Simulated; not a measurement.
# CH2BNOS: the cost of one run

Method: RKS PBE/def2-SVP.

### Step 1. The structure to begin with

Bond lengths: S1–B2 1.816 Å, B2–N3 1.474 Å, N3–C4 1.405 Å, B2–O5 1.429 Å, C4–O5 1.435 Å, S1–H6 1.446 Å, C4–H7 1.044 Å. Angles: S1–B2–N3 135.9°, S1–B2–O5 137.7°, N3–B2–O5 86.4°, B2–S1–H6 94.2°, B2–N3–C4 92.1°, N3–C4–O5 88.8°, N3–C4–H7 135.0°, O5–C4–H7 136.0°, B2–O5–C4 92.7°.

Coordinates:

```xyz
7

S    -2.1653    0.8384    0.0583
B    -0.5281    0.0541    0.0954
N     0.2480   -0.8198   -0.8022
C     1.3417   -0.8409    0.0797
O     0.5871   -0.0229    0.9856
H    -1.6861    2.0533   -0.5627
H     2.2638   -1.3302    0.1003
```

### Step 2. Relaxing the start

File input.yaml:

```yaml
crystal:
  periodic: [false, false, false]
  atoms:
    - { symbol: S, position_ang: [-2.1653, 0.8384, 0.0583] }
    - { symbol: B, position_ang: [-0.5281, 0.0541, 0.0954] }
    - { symbol: "N", position_ang: [0.248, -0.8198, -0.8022] }
    - { symbol: C, position_ang: [1.3417, -0.8409, 0.0797] }
    - { symbol: O, position_ang: [0.5871, -0.0229, 0.9856] }
    - { symbol: H, position_ang: [-1.6861, 2.0533, -0.5627] }
    - { symbol: H, position_ang: [2.2638, -1.3302, 0.1003] }
basis:
  gaussian: { orbitals: def2-SVP }
hamiltonian:
  xc: pbe
relax:
  f_tol: 0.02
  max_steps: 40
scf:
  lower_state_search: "off"
```

On the command line:

```
$ dft run input.yaml --threads 1 --pin off --max-ram 2048MiB --backend cpu --events-out ev --progress --plain --runs-dir out
```

What time and memory should one allow on 1 thread of an Arm CPU, shared host?

About 34 s, with a peak of 0.16 GiB.
